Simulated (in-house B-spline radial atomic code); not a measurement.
# Hs¹⁷⁺: excited configurations in jj coupling

How much energy does it take to promote electrons of Hs¹⁷⁺ to other shells? Each configuration is solved by itself and compared with the reference.

Method: Dirac-Hartree-Fock, average of configuration, Fermi nucleus, basis-set limit. Code: in-house B-spline radial atomic code version 1.

### Step 1. What is computed

```
element       : hassium (Z = 108)
charge        : +17
electrons     : 91
configuration : 1s2 2s2 2p6 3s2 3p6 3d10 4s2 4p6 4d10 4f14 5s2 5p6 5d10 5f-5 6s2 6p6
Hamiltonian   : Dirac-Coulomb
nucleus       : Fermi, rms radius 5.967 fm
```

In configurations, a minus sign after the shell means j = l − 1/2 and a plus sign j = l + 1/2; the count of electrons follows.

Input settings:

```ini
Z = 108
electrons = 91.0
configuration = 1s2 2s2 2p6 3s2 3p6 3d10 4s2 4p6 4d10 4f14 5s2 5p6 5d10 5f-5 6s2 6p6
hamiltonian = dirac
method = hf
spin_polarised = False
nucleus = fermi
rms_radius = 5.966643181944908
mass_number = 269
atomic_mass = 269.133649
speed_of_light = 137.035999084
```

From the earlier run of the reference: total energy -42738.056156 hartree. Levels, eight at most:

| orbital | occupation | energy (eV) | <r> (bohr) |
| --- | --- | --- | --- |
| 5p1/2 | 2 | -956.67 | 0.4946 |
| 5p3/2 | 4 | -778.67 | 0.5677 |
| 5d3/2 | 4 | -626.59 | 0.5993 |
| 5d5/2 | 6 | -589.08 | 0.6204 |
| 6s1/2 | 2 | -443.02 | 0.9198 |
| 5f5/2 | 5 | -411.68 | 0.6854 |
| 6p1/2 | 2 | -398.23 | 0.9545 |
| 6p3/2 | 4 | -344.16 | 1.084 |

### Step 2. Configuration 1s2 2s2 2p6 3s2 3p6 3d10 4s2 4p6 4d10 4f14 5s2 5p6 5d-3 5d+6 5f+5 6s2 6p6 7f-1

Input settings:

```ini
Z = 108
electrons = 91.0
configuration = 1s2 2s2 2p6 3s2 3p6 3d10 4s2 4p6 4d10 4f14 5s2 5p6 5d-3 5d+6 5f+5 6s2 6p6 7f-1
hamiltonian = dirac
method = hf
spin_polarised = False
nucleus = fermi
rms_radius = 5.966643181944908
mass_number = 269
atomic_mass = 269.133649
speed_of_light = 137.035999084
```

Results of the run (chosen fields of its result record, rounded):

```text
{
  "status": "converged",
  "scf [iteration, energy, orbital gradient]": [
    [1, -42653.4037094, 3.46],
    [2, -42712.601044, 0.805],
    [3, -42718.8312762, 0.274],
    [4, -42719.4507108, 0.102],
    [5, -42719.5277122, 0.0255],
    [6, -42719.5351597, 0.00779],
    [7, -42719.5355066, 0.000315],
    [8, -42719.5355072, 2.6e-05],
    [9, -42719.5355072, 6.72e-07]
  ],
  "energy [hartree]": {"total": -42719.5355072, "kinetic": 58649.6710898, "nuclear": -114804.455257, "coulomb": 14044.1389457, "exact_exchange": -608.890285432},
  "breit [hartree]": {"gaunt": 76.84391, "retardation": -7.869784, "frequency_dependence": -2.171734},
  "qed [hartree]": {"self_energy": 71.57234, "uehling": -23.7456, "wichmann_kroll": 1.466861},
  "recoil [hartree]": 0.04417416,
  "total_with_corrections [hartree]": -42603.3953349,
  "orbitals [hartree, bohr; first row names the columns]": [
    ["name", "occ", "eps", "<r>"],
    ["1s1/2", 2.0, -6427.4149, 0.010518],
    ["2s1/2", 2.0, -1303.6006, 0.043181],
    ["2p1/2", 2.0, -1265.2395, 0.033927],
    ["2p3/2", 4.0, -940.52041, 0.046571],
    ["3s1/2", 2.0, -360.7921, 0.1138],
    ["3p1/2", 2.0, -342.81741, 0.1057],
    ["3p3/2", 4.0, -264.38308, 0.12814],
    ["3d3/2", 4.0, -236.85813, 0.1096],
    ["3d5/2", 6.0, -223.02183, 0.11583],
    ["4s1/2", 2.0, -113.67069, 0.24425],
    ["4p1/2", 2.0, -105.03773, 0.24032],
    ["4p3/2", 4.0, -82.747385, 0.28061],
    ["4d3/2", 4.0, -69.34877, 0.27292],
    ["4d5/2", 6.0, -65.637913, 0.28374],
    ["4f5/2", 6.0, -48.049618, 0.26386],
    ["4f7/2", 8.0, -47.074, 0.2689],
    ["5s1/2", 2.0, -39.784282, 0.4834],
    ["5p1/2", 2.0, -35.727839, 0.49157],
    ["5p3/2", 4.0, -29.512926, 0.56532],
    ["5d3/2", 3.0, -23.386555, 0.59436],
    ["5d5/2", 6.0, -22.694069, 0.61586],
    ["5f7/2", 5.0, -15.604946, 0.68615],
    ["6s1/2", 2.0, -16.828006, 0.90952],
    ["6p1/2", 2.0, -15.074758, 0.94585],
    ["6p3/2", 4.0, -13.118725, 1.0659],
    ["7f5/2", 1.0, -5.1565855, 2.3301]
  ],
  "sum_r [bohr^k]": {"-1": 1063.612, "1": 34.4911, "2": 26.84419},
  "energy_minus_base [hartree]": 18.5206484,
  "energy_minus_base_with_corrections [hartree]": 18.4790547
}
```

It took 1.3 s on 1 thread, shared host.

energy_minus_base is the energy less that of the reference run.

### Step 3. Run with 1s2 2s2 2p6 3s2 3p6 3d10 4s2 4p6 4d10 4f14 5s2 5p6 5d10 5f-2 5f+2 6s2 6p6 9d-1

Input settings:

```ini
Z = 108
electrons = 91.0
configuration = 1s2 2s2 2p6 3s2 3p6 3d10 4s2 4p6 4d10 4f14 5s2 5p6 5d10 5f-2 5f+2 6s2 6p6 9d-1
hamiltonian = dirac
method = hf
spin_polarised = False
nucleus = fermi
rms_radius = 5.966643181944908
mass_number = 269
atomic_mass = 269.133649
speed_of_light = 137.035999084
```

Main fields:

```text
{
  "status": "converged",
  "scf [iteration, energy, orbital gradient]": [
    [1, -42661.4578709, 3.46],
    [2, -42719.0365868, 0.787],
    [3, -42725.0457541, 0.267],
    [4, -42725.6452736, 0.0979],
    [5, -42725.718386, 0.0275],
    [6, -42725.7258281, 0.00772],
    [7, -42725.7261938, 0.000307],
    [8, -42725.7261944, 2.01e-05],
    [9, -42725.7261944, 4.28e-07]
  ],
  "energy [hartree]": {"total": -42725.7261944, "kinetic": 58659.0035004, "nuclear": -114815.261723, "coulomb": 14039.7080326, "exact_exchange": -609.176004466},
  "breit [hartree]": {"gaunt": 76.88904, "retardation": -7.873625, "frequency_dependence": -2.171125},
  "qed [hartree]": {"self_energy": 71.56901, "uehling": -23.74495, "wichmann_kroll": 1.466821},
  "recoil [hartree]": 0.0441753,
  "total_with_corrections [hartree]": -42609.5468436,
  "orbitals [hartree, bohr; first row names the columns]": [
    ["name", "occ", "eps", "<r>"],
    ["1s1/2", 2.0, -6427.3084, 0.010518],
    ["2s1/2", 2.0, -1303.5273, 0.043182],
    ["2p1/2", 2.0, -1265.166, 0.033928],
    ["2p3/2", 4.0, -940.44618, 0.046573],
    ["3s1/2", 2.0, -360.81091, 0.1138],
    ["3p1/2", 2.0, -342.85729, 0.10571],
    ["3p3/2", 4.0, -264.39009, 0.12815],
    ["3d3/2", 4.0, -236.93396, 0.10961],
    ["3d5/2", 6.0, -222.99584, 0.11584],
    ["4s1/2", 2.0, -113.71997, 0.24425],
    ["4p1/2", 2.0, -105.11332, 0.24029],
    ["4p3/2", 4.0, -82.789789, 0.28063],
    ["4d3/2", 4.0, -69.44206, 0.27265],
    ["4d5/2", 6.0, -65.670635, 0.28372],
    ["4f5/2", 6.0, -48.163301, 0.26386],
    ["4f7/2", 8.0, -47.07077, 0.26905],
    ["5s1/2", 2.0, -39.897404, 0.48383],
    ["5p1/2", 2.0, -36.013732, 0.49279],
    ["5p3/2", 4.0, -29.570165, 0.5657],
    ["5d3/2", 4.0, -23.681894, 0.59568],
    ["5d5/2", 6.0, -22.641953, 0.61671],
    ["5f5/2", 2.0, -15.916187, 0.67764],
    ["5f7/2", 2.0, -15.678819, 0.68825],
    ["6s1/2", 2.0, -16.974659, 0.91008],
    ["6p1/2", 2.0, -15.26626, 0.94432],
    ["6p3/2", 4.0, -13.256291, 1.0671],
    ["9d3/2", 1.0, -3.2553704, 4.0239]
  ],
  "sum_r [bohr^k]": {"-1": 1063.712, "1": 36.09869, "2": 38.65635},
  "energy_minus_base [hartree]": 12.3299612,
  "energy_minus_base_with_corrections [hartree]": 12.327546
}
```

It took 1.5 s on 1 thread, shared host.

### Step 4. Run with 1s2 2s2 2p6 3s2 3p6 3d10 4s2 4p6 4d10 4f14 5s2 5p6 5d10 5f-4 5f+1 6s2 6p-1 6p+4 8s1

Input settings:

```ini
Z = 108
electrons = 91.0
configuration = 1s2 2s2 2p6 3s2 3p6 3d10 4s2 4p6 4d10 4f14 5s2 5p6 5d10 5f-4 5f+1 6s2 6p-1 6p+4 8s1
hamiltonian = dirac
method = hf
spin_polarised = False
nucleus = fermi
rms_radius = 5.966643181944908
mass_number = 269
atomic_mass = 269.133649
speed_of_light = 137.035999084
```

Main fields:

```text
{
  "status": "converged",
  "scf [iteration, energy, orbital gradient]": [
    [1, -42662.820476, 3.47],
    [2, -42721.4165359, 0.96],
    [3, -42728.1596153, 0.295],
    [4, -42728.8091876, 0.104],
    [5, -42728.8849672, 0.0315],
    [6, -42728.8931953, 0.008],
    [7, -42728.8935692, 0.000225],
    [8, -42728.8935695, 1.52e-05],
    [9, -42728.8935695, 4.2e-07]
  ],
  "energy [hartree]": {"total": -42728.8935695, "kinetic": 58655.3825269, "nuclear": -114854.628797, "coulomb": 14080.0692595, "exact_exchange": -609.716558437},
  "breit [hartree]": {"gaunt": 76.86145, "retardation": -7.870175, "frequency_dependence": -2.171717},
  "qed [hartree]": {"self_energy": 71.56347, "uehling": -23.74342, "wichmann_kroll": 1.466679},
  "recoil [hartree]": 0.04419426,
  "total_with_corrections [hartree]": -42612.7430932,
  "orbitals [hartree, bohr; first row names the columns]": [
    ["name", "occ", "eps", "<r>"],
    ["1s1/2", 2.0, -6426.9142, 0.010518],
    ["2s1/2", 2.0, -1303.0568, 0.043181],
    ["2p1/2", 2.0, -1264.6987, 0.033928],
    ["2p3/2", 4.0, -939.96865, 0.046571],
    ["3s1/2", 2.0, -360.29311, 0.1138],
    ["3p1/2", 2.0, -342.34797, 0.10572],
    ["3p3/2", 4.0, -263.864, 0.12815],
    ["3d3/2", 4.0, -236.45053, 0.10962],
    ["3d5/2", 6.0, -222.45798, 0.11583],
    ["4s1/2", 2.0, -113.2257, 0.24428],
    ["4p1/2", 2.0, -104.61259, 0.24036],
    ["4p3/2", 4.0, -82.302389, 0.28068],
    ["4d3/2", 4.0, -68.962307, 0.27276],
    ["4d5/2", 6.0, -65.181477, 0.28379],
    ["4f5/2", 6.0, -47.716266, 0.2639],
    ["4f7/2", 8.0, -46.559185, 0.26924],
    ["5s1/2", 2.0, -39.467061, 0.48454],
    ["5p1/2", 2.0, -35.624676, 0.49482],
    ["5p3/2", 4.0, -29.151664, 0.56684],
    ["5d3/2", 4.0, -23.439629, 0.59713],
    ["5d5/2", 6.0, -22.207046, 0.61883],
    ["5f5/2", 4.0, -15.584595, 0.68119],
    ["5f7/2", 1.0, -15.305283, 0.6933],
    ["6s1/2", 2.0, -16.61986, 0.91414],
    ["6p1/2", 1.0, -15.051714, 0.94747],
    ["6p3/2", 4.0, -12.995415, 1.0743],
    ["8s1/2", 1.0, -5.7358204, 2.3916]
  ],
  "sum_r [bohr^k]": {"-1": 1064.077, "1": 34.28019, "2": 26.634},
  "energy_minus_base [hartree]": 9.1625861,
  "energy_minus_base_with_corrections [hartree]": 9.13129636
}
```

It took 1.5 s on 1 thread, shared host.

### Step 5. Configuration 1s2 2s2 2p6 3s2 3p6 3d10 4s2 4p6 4d10 4f14 5s2 5p6 5d10 5f-5 6s2 6p-2 6p+3 9f-1

Input settings:

```ini
Z = 108
electrons = 91.0
configuration = 1s2 2s2 2p6 3s2 3p6 3d10 4s2 4p6 4d10 4f14 5s2 5p6 5d10 5f-5 6s2 6p-2 6p+3 9f-1
hamiltonian = dirac
method = hf
spin_polarised = False
nucleus = fermi
rms_radius = 5.966643181944908
mass_number = 269
atomic_mass = 269.133649
speed_of_light = 137.035999084
```

Main fields:

```text
{
  "status": "converged",
  "scf [iteration, energy, orbital gradient]": [
    [1, -42662.1649344, 3.46],
    [2, -42721.0529112, 0.89],
    [3, -42727.4865762, 0.296],
    [4, -42728.1129094, 0.102],
    [5, -42728.188005, 0.0327],
    [6, -42728.1957676, 0.0078],
    [7, -42728.1960874, 0.000281],
    [8, -42728.1960877, 2.15e-05],
    [9, -42728.1960877, 5.84e-07]
  ],
  "energy [hartree]": {"total": -42728.1960877, "kinetic": 58660.1377754, "nuclear": -114848.979031, "coulomb": 14071.7292348, "exact_exchange": -611.084066647},
  "breit [hartree]": {"gaunt": 76.88111, "retardation": -7.869575, "frequency_dependence": -2.167677},
  "qed [hartree]": {"self_energy": 71.55991, "uehling": -23.7443, "wichmann_kroll": 1.466774},
  "recoil [hartree]": 0.04416101,
  "total_with_corrections [hartree]": -42612.0256846,
  "orbitals [hartree, bohr; first row names the columns]": [
    ["name", "occ", "eps", "<r>"],
    ["1s1/2", 2.0, -6426.981, 0.010518],
    ["2s1/2", 2.0, -1303.1461, 0.043182],
    ["2p1/2", 2.0, -1264.8009, 0.033927],
    ["2p3/2", 4.0, -940.05672, 0.046572],
    ["3s1/2", 2.0, -360.38541, 0.11381],
    ["3p1/2", 2.0, -342.46411, 0.10572],
    ["3p3/2", 4.0, -263.94913, 0.12815],
    ["3d3/2", 4.0, -236.56971, 0.10963],
    ["3d5/2", 6.0, -222.53765, 0.11583],
    ["4s1/2", 2.0, -113.32171, 0.2443],
    ["4p1/2", 2.0, -104.73164, 0.24032],
    ["4p3/2", 4.0, -82.39609, 0.28072],
    ["4d3/2", 4.0, -69.074543, 0.2728],
    ["4d5/2", 6.0, -65.276839, 0.28378],
    ["4f5/2", 6.0, -47.845468, 0.26387],
    ["4f7/2", 8.0, -46.641498, 0.26929],
    ["5s1/2", 2.0, -39.567818, 0.48475],
    ["5p1/2", 2.0, -35.795325, 0.49431],
    ["5p3/2", 4.0, -29.230864, 0.56812],
    ["5d3/2", 4.0, -23.651637, 0.59835],
    ["5d5/2", 6.0, -22.263062, 0.61909],
    ["5f5/2", 5.0, -15.739572, 0.68253],
    ["6s1/2", 2.0, -16.77356, 0.91378],
    ["6p1/2", 2.0, -15.159382, 0.9483],
    ["6p3/2", 3.0, -13.147799, 1.0739],
    ["9f5/2", 1.0, -2.7707777, 4.5748]
  ],
  "sum_r [bohr^k]": {"-1": 1064.024, "1": 36.34214, "2": 43.47173},
  "energy_minus_base [hartree]": 9.86006788,
  "energy_minus_base_with_corrections [hartree]": 9.84870495
}
```

It took 1.5 s on 1 thread, shared host.

### Step 6. The excitation energies

| net move | configuration | energy above the reference (eV) | with Breit, QED, recoil (eV) | largest <r> (bohr) |
| --- | --- | --- | --- | --- |
| 5f5/2, 6p1/2 → 5f7/2, 8s | 1s2 2s2 2p6 3s2 3p6 3d10 4s2 4p6 4d10 4f14 5s2 5p6 5d10 5f-4 5f+1 6s2 6p-1 6p+4 8s1 | 249.33 | 248.48 | 2.39 |
| 6p3/2 → 9f5/2 | 1s2 2s2 2p6 3s2 3p6 3d10 4s2 4p6 4d10 4f14 5s2 5p6 5d10 5f-5 6s2 6p-2 6p+3 9f-1 | 268.31 | 268.00 | 4.57 |
| 3×5f5/2 → 2×5f7/2, 9d3/2 | 1s2 2s2 2p6 3s2 3p6 3d10 4s2 4p6 4d10 4f14 5s2 5p6 5d10 5f-2 5f+2 6s2 6p6 9d-1 | 335.52 | 335.45 | 4.02 |
| 5d3/2, 5×5f5/2 → 5×5f7/2, 7f5/2 | 1s2 2s2 2p6 3s2 3p6 3d10 4s2 4p6 4d10 4f14 5s2 5p6 5d-3 5d+6 5f+5 6s2 6p6 7f-1 | 503.97 | 502.84 | 2.33 |

What this shows: The energies run from 249.33 eV (5f5/2, 6p1/2 → 5f7/2, 8s) to 503.97 eV (5d3/2, 5×5f5/2 → 5×5f7/2, 7f5/2). 1 of them lies more than 2 % above the ionisation threshold that Koopmans' theorem gives (344.16 eV), where such states can decay by emitting an electron. Two partly filled shells share a symmetry and can mix in the average, which may lower the energy, for: 6p3/2 → 9f5/2. These are averages over configurations, without correlation, not spectroscopic levels.
